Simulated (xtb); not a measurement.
# CH3BFN (SMILES BN=CF) at GFN1-xTB

Aim: the vertical electron affinity of CH3BFN at GFN1-xTB, from 2 runs. 

The calculation is run with xtb 6.7.1.

### 1 The structure to begin with

CH3BFN: 7 atoms, total charge 0, spin state singlet. SMILES: `BN=CF`. The coordinates come from a PBE0-D4/def2-TZVP relaxation. This is one conformer, not always the lowest.

Bond lengths: B1–N2 1.364 Å, N2–C3 1.223 Å, C3–F4 1.339 Å, B1–H5 1.196 Å, B1–H6 1.196 Å, C3–H7 1.088 Å. Angles: B1–N2–C3 178.6°, N2–C3–F4 122.5°, N2–B1–H5 118.8°, N2–B1–H6 118.8°, N2–C3–H7 126.7°, F4–C3–H7 110.8°, H5–B1–H6 122.5°.

### 2 Energy and forces at GFN1-xTB

Input file .CHRG:

```
0
```

Input file .UHF:

```
0
```

Input file geom.xyz:

```xyz
7

B     -0.48050000     1.08980000     0.57090000
N      0.01860000    -0.00840000    -0.06650000
C      0.46680000    -1.00690000    -0.61170000
F      0.73990000    -2.13200000     0.06070000
H      0.28440000     1.89710000     1.00990000
H     -1.66630000     1.21420000     0.65980000
H      0.69820000    -1.12200000    -1.66900000
```

On the command line:

```sh
xtb --gfn 1 --grad -- geom.xyz | tee run.log
```

Standard output:

```text
* xtb version 6.7.1
[...]
          :  # basis functions                  22          :
[...]
          :  # electrons                        22          :
[...]
          :  Hamiltonian                  GFN1-xTB          :
[...]
          :  net charge                          0          :
          :  unpaired electrons                  0          :
[...]
   *** convergence criteria satisfied after 10 iterations ***
[...]
         ::                     SUMMARY                     ::
         :::::::::::::::::::::::::::::::::::::::::::::::::::::
         :: total energy             -13.427499101316 Eh    ::
         :: gradient norm              0.022022410656 Eh/a0 ::
         :: HOMO-LUMO gap              4.753232089524 eV    ::
         ::.................................................::
         :: SCC energy               -13.562944738779 Eh    ::
         :: -> electrostatic           0.029410913997 Eh    ::
         :: repulsion energy           0.136853937791 Eh    ::
         :: dispersion energy         -0.001408300329 Eh    ::
         :: halogen bond corr.         0.000000000000 Eh    ::
         :: add. restraining           0.000000000000 Eh    ::
         :: total charge              -0.000000000000 e     ::
         :::::::::::::::::::::::::::::::::::::::::::::::::::::
[...]
        11        2.0000           -0.4471119             -12.1665 (HOMO)
        12                         -0.2724338              -7.4133 (LUMO)
[...]
     #   Z sym  total        # sym  WBO       # sym  WBO       # sym  WBO
 ---------------------------------------------------------------------------
     1   5 B    3.361 --     2 N    1.392     6 H    0.941     5 H    0.941
     2   7 N    3.388 --     3 C    1.871     1 B    1.392     4 F    0.106
     3   6 C    3.877 --     2 N    1.871     7 H    0.949     4 F    0.931
     4   9 F    1.100 --     3 C    0.931     2 N    0.106
     5   1 H    1.000 --     1 B    0.941
     6   1 H    1.000 --     1 B    0.941
     7   1 H    1.010 --     3 C    0.949
 ---------------------------------------------------------------------------
[...]
          | TOTAL ENERGY              -13.427499101316 Eh   |
          | GRADIENT NORM               0.022022410656 Eh/α |
          | HOMO-LUMO GAP               4.753232089524 eV   |
           -------------------------------------------------
[...]
```

Standard error:

```text
normal termination of xtb
```

Wall time 0.026 s (1 thread of Intel Xeon 6975P-C (Granite Rapids), shared host).

### 3 The doublet anion

Input file coord:

```
$coord angs
    -0.4805000     1.0898000     0.5709000  B
     0.0186000    -0.0084000    -0.0665000  N
     0.4668000    -1.0069000    -0.6117000  C
     0.7399000    -2.1320000     0.0607000  F
     0.2844000     1.8971000     1.0099000  H
    -1.6663000     1.2142000     0.6598000  H
     0.6982000    -1.1220000    -1.6690000  H
$end
```

On the command line:

```sh
xtb coord --grad --chrg -1 --uhf 1 --gfn 1 --parallel 1 > coord.out 2> xtb.err
```

Standard output:

```text
* xtb version 6.7.1
[...]
          :  # basis functions                  22          :
[...]
          :  # electrons                        23          :
[...]
          :  Hamiltonian                  GFN1-xTB          :
[...]
          :  net charge                         -1          :
          :  unpaired electrons                  1          :
[...]
   *** convergence criteria satisfied after 16 iterations ***
[...]
         ::                     SUMMARY                     ::
         :::::::::::::::::::::::::::::::::::::::::::::::::::::
         :: total energy             -13.551042311543 Eh    ::
         :: gradient norm              0.222729630815 Eh/a0 ::
         :: HOMO-LUMO gap              0.107370702782 eV    ::
         ::.................................................::
         :: SCC energy               -13.686487949005 Eh    ::
         :: -> electrostatic           0.155083184673 Eh    ::
         :: repulsion energy           0.136853937791 Eh    ::
         :: dispersion energy         -0.001408300329 Eh    ::
         :: halogen bond corr.         0.000000000000 Eh    ::
         :: add. restraining           0.000000000000 Eh    ::
         :: total charge              -1.000000000000 e     ::
         :::::::::::::::::::::::::::::::::::::::::::::::::::::
[...]
        12        0.8886            0.0219740               0.5979 (HOMO)
        13        0.1114            0.0259198               0.7053 (LUMO)
[...]
     #   Z sym  total        # sym  WBO       # sym  WBO       # sym  WBO
 ---------------------------------------------------------------------------
     1   5 B    3.470 --     2 N    1.523     6 H    0.932     5 H    0.932
     2   7 N    3.097 --     1 B    1.523     3 C    1.481
     3   6 C    3.336 --     2 N    1.481     7 H    0.953     4 F    0.830
     4   9 F    0.934 --     3 C    0.830
     5   1 H    0.983 --     1 B    0.932
     6   1 H    0.983 --     1 B    0.932
     7   1 H    1.009 --     3 C    0.953
 ---------------------------------------------------------------------------
[...]
          | TOTAL ENERGY              -13.551042311543 Eh   |
          | GRADIENT NORM               0.222729630815 Eh/α |
          | HOMO-LUMO GAP               0.107370702782 eV   |
           -------------------------------------------------
[...]
```

Standard error:

```text
normal termination of xtb
```

Wall time 0.034 s (1 thread of Intel Xeon 6975P-C (Granite Rapids), shared host).

### 4 Outcome

At GFN1-xTB:

| quantity | value |
| --- | --- |
| singlet CH3BFN: total energy | -13.42750 Eh |
| singlet CH3BFN: dipole moment | 1.67 D |
| singlet CH3BFN: HOMO energy | -12.17 eV |
| singlet CH3BFN: LUMO energy | -7.41 eV |
| singlet CH3BFN: HOMO–LUMO gap | 4.75 eV |
| singlet CH3BFN: dispersion energy | -3.70 kJ/mol |
| singlet CH3BFN: largest force on an atom | 0.699 eV/Å |
| doublet anion: total energy | -13.55104 Eh |
| doublet anion: HOMO energy (partly filled) | 0.60 eV |
| doublet anion: LUMO energy | 0.71 eV |
| doublet anion: dispersion energy | -3.70 kJ/mol |
| doublet anion: largest force on an atom | 8.333 eV/Å |
| vertical electron affinity (to the doublet anion) | 3.362 eV |

**Reading.** The largest force (singlet CH3BFN) is 0.70 eV/Å: the shape isn't a stationary point for this species at this level. A minimal valence basis can't be trusted even for the sign of an electron affinity. No empirical shift is applied, and without it xTB methods put this difference several eV too high. The HOMO (doublet anion) lies at positive energy, 0.60 eV: the electron is unbound at this level or held by a compact basis; values depend on the basis.
